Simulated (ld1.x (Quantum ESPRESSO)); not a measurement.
# Li: generating and testing a TM potential

Do these settings give a usable potential? It is generated, then checked for transferability, scattering, ghosts and hardness.

The numbers are computed with ld1.x (Quantum ESPRESSO) 7.5 (PBEsol, scalar-relativistic, spin-unpolarised reference atom).

## (1) Starting point

Typed settings, in words:

| Property | Result |
| --- | --- |
| element | lithium (Li, Z = 3) |
| type | norm-conserving Troullier–Martins (Kleinman–Bylander form) |
| frozen core | none |
| valence charge | 3 |
| reference configuration | 1s2 2s0.5 2p0 (charge +0.5) |
| partial waves | 1s (bound): rc 0.70 bohr; 2p (bound, empty): rc 4.20 bohr; 3d channel at 0.5 Ry: rc 3.40 bohr |
| occupied shells without a wave | 2s |
| local potential | all-electron potential smoothed inside 2.85 bohr (lloc = -1) |
| core correction | not asked for |

## (2) The generation run

Li.in reads:

```
 &input
   title='Li', zed=3., rel=1, dft='PBESOL', iswitch=3,
   config='[He] 2s0.5 2p0 3d-2',
   nld=3, rlderiv=4.55, eminld=-6.0, emaxld=5.0, deld=0.02
 /
 &inputp
   pseudotype=2, tm=.true., lloc=-1, rcloc=2.85,
   nlcc=.false.,
   file_pseudopw='Li.UPF', file_wfcaegen='ae.wfc', file_wfcncgen='nc.wfc', file_beta='beta', file_chi='chi'
 /
3
1S  1  0   2.00   0.00  0.70  0.70  0.0
2P  2  1   0.00   0.00  4.20  4.20  0.0
3D  3  2  -2.00   0.50  3.40  3.40  0.0
 &test
   configts(1)='1s2 2s0.5 2p0'
 /
```

Run with:

```sh
$ ld1.x < Li.in > Li.out
```

Output in Li.out (without the banner and most projector matrices):

```text
     Program LD1 v.7.5
     --------------------------- All-electron run ----------------------------

     Li
     scalar relativistic calculation

     atomic number is  3.00
     dft =PBESOL   lsd =0 sic =0 latt =0  beta=0.20 tr2=1.0E-14
     Exchange-correlation= PBESOL
                           (   1   4  10   8   0   0   0)
     mesh =1017 r(mesh) =  99.62247 a.u. xmin = -7.00 dx = 0.01250
     1 Ry =  13.60569312 eV, c = 137.03599908

     n l     nl                  e(Ry)          e(Ha)          e(eV)
     1 0     1S 1( 2.00)        -4.0604        -2.0302       -55.2446
     2 0     2S 1( 0.50)        -0.3857        -0.1929        -5.2481
     2 1     2P 1( 0.00)        -0.2402        -0.1201        -3.2683

     final scf error:  5.9E-15 reached in  25 iterations

     Etot =     -14.627730 Ry,      -7.313865 Ha,    -199.020408 eV

     Ekin =      14.521800 Ry,       7.260900 Ha,     197.579150 eV
     Encl =     -33.125956 Ry,     -16.562978 Ha,    -450.701596 eV
     Eh   =       7.279550 Ry,       3.639775 Ha,      99.043328 eV
     Exc  =      -3.303124 Ry,      -1.651562 Ha,     -44.941291 eV

     normalization and overlap integrals

     s(1S/1S) =  1.000000  <r> =   0.5830  <r2> =    0.4667  r(max) =   0.3638
     s(2S/2S) =  1.000000  <r> =   3.5832  <r2> =   15.1151  r(max) =   2.9710
     s(2P/2P) =  1.000000  <r> =   4.1251  <r2> =   20.6115  r(max) =   3.3247

     ------------------------ End of All-electron run ------------------------

     --------------------- Generating NC pseudopotential ---------------------

      Generating local potential from pseudized AE potential:
      Matching radius rcloc =   2.8500

      Local pseudo, rcloc= 2.862 Estimated cut-off energy=     2.70 Ry

      Wfc   1S  rcut= 0.706  Using Troullier-Martins method

      Wfc   2P  rcut= 4.164  Using Troullier-Martins method

      Wfc   3D  rcut= 3.409  Using Troullier-Martins method

       Warning: n=1, l=0 expected 0 nodes, found 1
       Setting wfc to zero for this iteration
       (This warning will only be printed once per wavefunction)

     ------------------- End of pseudopotential generation -------------------

     [... the all-electron block is printed once more ...]


     Computing logarithmic derivative in   4.57294
     Computing logarithmic derivative in   4.57294
     Computing the partial wave expansion
     R is outside the sphere for l=    0 j= 0.00
     R is outside the sphere for l=    1 j= 0.00
     R is outside the sphere for l=    2 j= 0.00

     ---------------------- Testing the pseudopotential ----------------------

     Li
     scalar relativistic calculation

     atomic number is  3.00   valence charge is  3.00
     dft =PBESOL   lsd =0 sic =0 latt =0  beta=0.20 tr2=1.0E-14
     mesh =1017 r(mesh) =  99.62247 xmin = -7.00 dx = 0.01250

     n l     nl             e AE (Ry)        e PS (Ry)    De AE-PS (Ry)
     1 0     1S   1( 2.00)       -4.06040       -4.06044        0.00004
     2 0     2S   1( 0.50)       -0.38573       -0.35465       -0.03107  !
     2 1     2P   1( 0.00)       -0.24021       -0.24021        0.00000

     eps = 3.9E-15  iter = 22

     Etot =     -14.627730 Ry,      -7.313865 Ha,    -199.020408 eV
     Etotps =   -14.461380 Ry,      -7.230690 Ha,    -196.757093 eV

     Ekin =      13.061066 Ry,       6.530533 Ha,     177.704859 eV
     Encl =     -13.247398 Ry,      -6.623699 Ha,    -180.240036 eV
     Ehrt =       7.109035 Ry,       3.554517 Ha,      96.723343 eV
     Ecxc =      -3.229756 Ry,      -1.614878 Ha,     -43.943073 eV
     Epseu=     -18.154326 Ry,      -9.077163 Ha,    -247.002185 eV

     ---------------------- End of pseudopotential test ----------------------
```

Wall time 0.96 s (1 thread, shared host). This counts the later configuration tests of the new file too.

Partial waves on a coarse radial grid (AE all-electron, PS pseudo):

```csv
r (bohr),2p AE,2p PS
0.210,0.0203,0.0082
0.420,0.0631,0.0321
0.630,0.1137,0.0698
0.840,0.1654,0.1181
1.050,0.2151,0.1733
1.260,0.2614,0.2311
1.470,0.3035,0.2873
1.680,0.3408,0.3385
1.890,0.3737,0.3824
2.100,0.4031,0.4177
2.310,0.4286,0.4444
2.520,0.4493,0.4633
2.730,0.4650,0.4756
2.940,0.4759,0.4827
3.150,0.4820,0.4857
3.360,0.4837,0.4852
3.570,0.4813,0.4817
3.780,0.4752,0.4753
3.990,0.4661,0.4661
4.200,0.4544,0.4544
4.410,0.4406,0.4406
4.620,0.4253,0.4253
4.830,0.4090,0.4090
5.040,0.3918,0.3918
5.250,0.3743,0.3743
5.460,0.3565,0.3565
```

## (3) Transferability test

Li.test.in reads:

```
 &input
   title='Li', zed=3., rel=1, dft='PBESOL', iswitch=2,
   config='[He] 2s0.5 2p0 3d-2'
 /
 &test
   file_pseudo='Li.UPF', nconf=5,
   configts(1)='1s2 2s0.5 2p0',
   configts(2)='1s2 2s1 2p0',
   configts(3)='1s2 2s0 2p0',
   configts(4)='1s2 2s0 2p1',
   configts(5)='1s1 2s1 2p0'
 /
```

Run with:

```sh
$ ld1.x < Li.test.in > Li.test.out
```

Li.test.out, the pseudopotential blocks, each with the warnings that came before it:

```text
     Warning: n=1, l=0 expected 0 nodes, found 1
     ---------------------- Testing the pseudopotential ----------------------

     Li
     scalar relativistic calculation

     atomic number is  3.00   valence charge is  3.00
     dft =PBESOL   lsd =0 sic =0 latt =0  beta=0.20 tr2=1.0E-14
     mesh =1017 r(mesh) =  99.62247 xmin = -7.00 dx = 0.01250

     n l     nl             e AE (Ry)        e PS (Ry)    De AE-PS (Ry)
     1 0     1S   1( 2.00)       -4.06040       -4.06044        0.00004
     2 0     2S   1( 0.50)       -0.38573       -0.35465       -0.03107  !
     2 1     2P   1( 0.00)       -0.24021       -0.24021        0.00000

     eps = 3.6E-15  iter = 22

     Etot =     -14.627730 Ry,      -7.313865 Ha,    -199.020408 eV
     Etotps =   -14.461380 Ry,      -7.230690 Ha,    -196.757093 eV

     Ekin =      13.061066 Ry,       6.530533 Ha,     177.704859 eV
     Encl =     -13.247398 Ry,      -6.623699 Ha,    -180.240036 eV
     Ehrt =       7.109035 Ry,       3.554517 Ha,      96.723343 eV
     Ecxc =      -3.229756 Ry,      -1.614878 Ha,     -43.943073 eV
     Epseu=     -18.154326 Ry,      -9.077163 Ha,    -247.002185 eV

     ---------------------- End of pseudopotential test ----------------------

     ---------------------- Testing the pseudopotential ----------------------

     Li
     scalar relativistic calculation

     atomic number is  3.00   valence charge is  3.00
     dft =PBESOL   lsd =0 sic =0 latt =0  beta=0.20 tr2=1.0E-14
     mesh =1017 r(mesh) =  99.62247 xmin = -7.00 dx = 0.01250

     n l     nl             e AE (Ry)        e PS (Ry)    De AE-PS (Ry)
     1 0     1S   1( 2.00)       -3.77582       -3.79783        0.02201  !
     2 0     2S   1( 1.00)       -0.20741       -0.18865       -0.01876  !
     2 1     2P   1( 0.00)       -0.07758       -0.08213        0.00454

     eps = 5.9E-15  iter = 16

     Etot =     -14.775692 Ry,      -7.387846 Ha,    -201.033535 eV
     Etotps =   -14.596986 Ry,      -7.298493 Ha,    -198.602105 eV
     dEtot_ae =      -0.147962 Ry
     dEtot_ps =      -0.135606 Ry,   Delta E=      -0.012356 Ry

     Ekin =      13.158854 Ry,       6.579427 Ha,     179.035335 eV
     Encl =     -14.021742 Ry,      -7.010871 Ha,    -190.775516 eV
     Ehrt =       7.793008 Ry,       3.896504 Ha,     106.029277 eV
     Ecxc =      -3.345300 Ry,      -1.672650 Ha,     -45.515119 eV
     Epseu=     -18.181807 Ry,      -9.090903 Ha,    -247.376082 eV

     ---------------------- End of pseudopotential test ----------------------

     ---------------------- Testing the pseudopotential ----------------------

     Li
     scalar relativistic calculation

     atomic number is  3.00   valence charge is  3.00
     dft =PBESOL   lsd =0 sic =0 latt =0  beta=0.20 tr2=1.0E-14
     mesh =1017 r(mesh) =  99.62247 xmin = -7.00 dx = 0.01250

     n l     nl             e AE (Ry)        e PS (Ry)    De AE-PS (Ry)
     1 0     1S   1( 2.00)       -4.39848       -4.36778       -0.03069  !
     2 0     2S   1( 0.00)       -0.49155       -0.43549       -0.05605  !
     2 1     2P   1( 0.00)       -0.34235       -0.32994       -0.01242  !

     eps = 8.4E-16  iter =  5

     Etot =     -14.394465 Ry,      -7.197232 Ha,    -195.846671 eV
     Etotps =   -14.247969 Ry,      -7.123985 Ha,    -193.853498 eV
     dEtot_ae =       0.233265 Ry
     dEtot_ps =       0.213410 Ry,   Delta E=       0.019855 Ry

     Ekin =      12.906104 Ry,       6.453052 Ha,     175.596484 eV
     Encl =     -12.341624 Ry,      -6.170812 Ha,    -167.916350 eV
     Ehrt =       6.429666 Ry,       3.214833 Ha,      87.480066 eV
     Ecxc =      -3.129033 Ry,      -1.564517 Ha,     -42.572666 eV
     Epseu=     -18.113082 Ry,      -9.056541 Ha,    -246.441032 eV

     ---------------------- End of pseudopotential test ----------------------

     ---------------------- Testing the pseudopotential ----------------------

     Li
     scalar relativistic calculation

     atomic number is  3.00   valence charge is  3.00
     dft =PBESOL   lsd =0 sic =0 latt =0  beta=0.20 tr2=1.0E-14
     mesh =1017 r(mesh) =  99.62247 xmin = -7.00 dx = 0.01250

     n l     nl             e AE (Ry)        e PS (Ry)    De AE-PS (Ry)
     1 0     1S   1( 2.00)       -3.88982       -3.86616       -0.02367  !
     2 0     2S   1( 0.00)       -0.24174       -0.21065       -0.03110  !
     2 1     2P   1( 1.00)       -0.11304       -0.10611       -0.00693  !

     eps = 3.9E-15  iter = 11

     Etot =     -14.646250 Ry,      -7.323125 Ha,    -199.272389 eV
     Etotps =   -14.491340 Ry,      -7.245670 Ha,    -197.164723 eV
     dEtot_ae =      -0.018520 Ry
     dEtot_ps =      -0.029960 Ry,   Delta E=       0.011440 Ry

     Ekin =      13.143655 Ry,       6.571828 Ha,     178.828539 eV
     Encl =     -13.835929 Ry,      -6.917965 Ha,    -188.247406 eV
     Ehrt =       7.621305 Ry,       3.810653 Ha,     103.693139 eV
     Ecxc =      -3.304242 Ry,      -1.652121 Ha,     -44.956499 eV
     Epseu=     -18.116129 Ry,      -9.058065 Ha,    -246.482495 eV

     ---------------------- End of pseudopotential test ----------------------

     ---------------------- Testing the pseudopotential ----------------------

     Li
     scalar relativistic calculation

     atomic number is  3.00   valence charge is  3.00
     dft =PBESOL   lsd =0 sic =0 latt =0  beta=0.20 tr2=1.0E-14
     mesh =1017 r(mesh) =  99.62247 xmin = -7.00 dx = 0.01250

     n l     nl             e AE (Ry)        e PS (Ry)    De AE-PS (Ry)
     1 0     1S   1( 1.00)       -6.26168       -6.33470        0.07303  !
     2 0     2S   1( 1.00)       -0.90327       -0.81473       -0.08854  !
     2 1     2P   1( 0.00)       -0.73414       -0.71457       -0.01957  !

     eps = 5.8E-16  iter = 12

     Etot =      -9.794162 Ry,      -4.897081 Ha,    -133.256363 eV
     Etotps =    -9.560057 Ry,      -4.780028 Ha,    -130.071198 eV
     dEtot_ae =       4.833568 Ry
     dEtot_ps =       4.901323 Ry,   Delta E=      -0.067755 Ry

     Ekin =       8.089217 Ry,       4.044608 Ha,     110.059401 eV
     Encl =      -8.705180 Ry,      -4.352590 Ha,    -118.440007 eV
     Ehrt =       2.896850 Ry,       1.448425 Ha,      39.413650 eV
     Ecxc =      -1.703713 Ry,      -0.851856 Ha,     -23.180193 eV
     Epseu=     -10.137231 Ry,      -5.068615 Ha,    -137.924049 eV

     ---------------------- End of pseudopotential test ----------------------
```

The tests as a table, with energies relative to 1s2 2s0.5 2p0.

```tsv
valence configuration	charge	ΔE all-electron (eV)	error AE − PS (meV)
1s2 2s1 2p0	0	-2.013	-168
1s2 2s0 2p0	+1	3.174	+270
1s2 2s0 2p1	0	-0.252	+156
1s1 2s1 2p0	+1	65.764	-922
```

## (4) Logarithmic derivatives

Taken from the files of the generation run. The phase is arctan(r·u′/u) with u = r·R, unwrapped, with energies in Ry. A pole is an energy at which the radial function vanishes at the test radius. The pseudo phase is shifted by a multiple of π to meet the all-electron one at the reference energy. Levels narrower than the energy grid can be missing from the poles. The last column is the largest difference on the grid between −1 and +1 Ry.

| channel | radius (bohr) | reference (Ry) | poles AE | poles PS | window around the reference with phases within 0.05 rad (Ry) | largest difference near zero (rad) |
| --- | --- | --- | --- | --- | --- | --- |
| s | 4.57 | -4.06 | -0.14, 1.74, 4.75 | -0.05, 2.01 | below -0.6 | 1.143 |
| p | 4.57 | -0.24 | 0.03, 1.58, 4.18 | 0.03, 1.80, 4.84 | below 0.5 | 0.476 |
| d | 4.57 | 0.50 | 0.86, 3.03 | 0.86, 3.07 | below 1.8 | 0.000 |

Phases (rad) along the scan:

```csv
E (Ry),s AE,s PS,d AE,d PS
-6.00,1.478,1.478,1.481,1.481
-5.48,1.474,1.474,1.477,1.477
-4.96,1.468,1.468,1.472,1.472
-4.44,1.462,1.462,1.466,1.466
-3.92,1.454,1.454,1.459,1.459
-3.40,1.444,1.444,1.451,1.451
-2.88,1.431,1.431,1.440,1.440
-2.36,1.413,1.413,1.426,1.426
-1.84,1.386,1.386,1.406,1.406
-1.32,1.335,1.335,1.375,1.375
-0.80,1.173,1.180,1.317,1.317
-0.28,-1.372,-1.226,1.151,1.151
0.24,-1.830,-1.742,-0.592,-0.591
0.76,-3.720,-2.578,-1.528,-1.528
1.28,-4.590,-4.492,-1.734,-1.733
1.80,-4.723,-4.675,-2.863,-2.812
2.32,-4.824,-4.762,-4.540,-4.532
2.84,-5.100,-4.871,-4.683,-4.677
3.36,-7.447,-5.451,-4.760,-4.751
3.88,-7.746,-7.593,-4.867,-4.841
4.40,-7.822,-7.767,-5.675,-5.209
4.92,-7.869,-7.828,-7.651,-7.546
```

## (5) Plane-wave convergence, by spherical Bessel functions

This step uses the generator's waves and projectors in a separate script. Basis: spherical Bessel functions vanishing at 20 bohr, q² up to the cutoff; potential fixed at the reference.

All-electron valence levels (Ry): 1s -4.0604, 2s -0.3857, 2p -0.2402. The lowest levels of each channel (Ry) by cutoff; the last column sums, over occupied levels, occupation times the distance from the level at 400 Ry. A positive value at high cutoff is not a bound level.

```
cutoff (Ry)     s #1     s #2     p #1     d #1    f #1  Σ f·Δε (mRy)
          8  -1.4799  -0.2616  -0.2402  -0.0451  0.0267        5207.5
         15  -2.0426  -0.2989  -0.2402  -0.0451  0.0267        4063.5
         25  -2.6926  -0.3246  -0.2402  -0.0451  0.0267        2750.7
         40  -3.3457  -0.3416  -0.2402  -0.0451  0.0267        1435.8
         55  -3.6781  -0.3483  -0.2402  -0.0451  0.0267         767.7
         90  -3.9775  -0.3534  -0.2402  -0.0451  0.0267         166.5
        120  -4.0409  -0.3543  -0.2402  -0.0451  0.0267          39.1
        160  -4.0577  -0.3546  -0.2402  -0.0451  0.0267           5.4
        180  -4.0585  -0.3546  -0.2402  -0.0451  0.0267           3.8
        260  -4.0592  -0.3546  -0.2402  -0.0451  0.0267           2.4
        400  -4.0604  -0.3547  -0.2402  -0.0451  0.0267           0.0
```

The sum stays within 10 mRy from 160 Ry and within 1 mRy only somewhere over 300 Ry. The sum leaves out empty levels, which can need more. Ghost test: no level below the all-electron spectrum of its channel (s, p, d, f tested).

## (6) Results

| quantity | value |
| --- | --- |
| cutoffs for 10 and 1 mRy, occupied levels | 160 Ry and over 300 Ry |
| bound ghosts | none found |
| largest miss of a reference level | 423 meV (2s) |
| largest test error (AE − PS) | -922 meV, for 1s1 2s1 2p0 |
| largest phase difference near zero energy, channels read | 1.143 rad |

In words: Already in the reference configuration the 2s level is off by 423 meV; it has no partial wave or projector of its own. The worst unpolarised test, 1s1 2s1 2p0, is off by 922 meV on 65.8 eV; by total energies transferability rates as poor. That test lies far up in energy; among those under 40 eV, nearer to bonding, the largest error is 270 meV. The potential is very hard: the looser tolerance needs 160 Ry. The tighter tolerance needs over 300 Ry, and converged work needs a cutoff nearer that. The slowest occupied level is 1s: taken alone it needs 300 Ry to come within 1 mRy, against 100 Ry for 2s. The Bessel-basis test finds no level below the valence levels. Near zero energy the largest phase difference among the channels read is 1.14 rad, in the s channel.
